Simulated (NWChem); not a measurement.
```csv
,SMILES,formula,geometry optimised at
A,C=CC(F)F,C3H4F2,B3LYP/6-31G* (spherical d)
B,CC=C(F)F,C3H4F2,B3LYP/6-31G* (spherical d)
C,O=C1OCCO1,C3H4O3,B3LYP/6-31G* (spherical d)
D,[C@@H]1([C@@H](C1)F)F,C3H4F2,B3LYP/6-31G* (spherical d)
```

Problem. Rank by dipole moment, lowest first, as NWChem gives it at BLYP/def2-SVP. Flexible species stand in one conformer each, which need not be the lowest.

Solution. D (0.97 D), B (1.31 D), A (1.85 D), C (5.04 D)
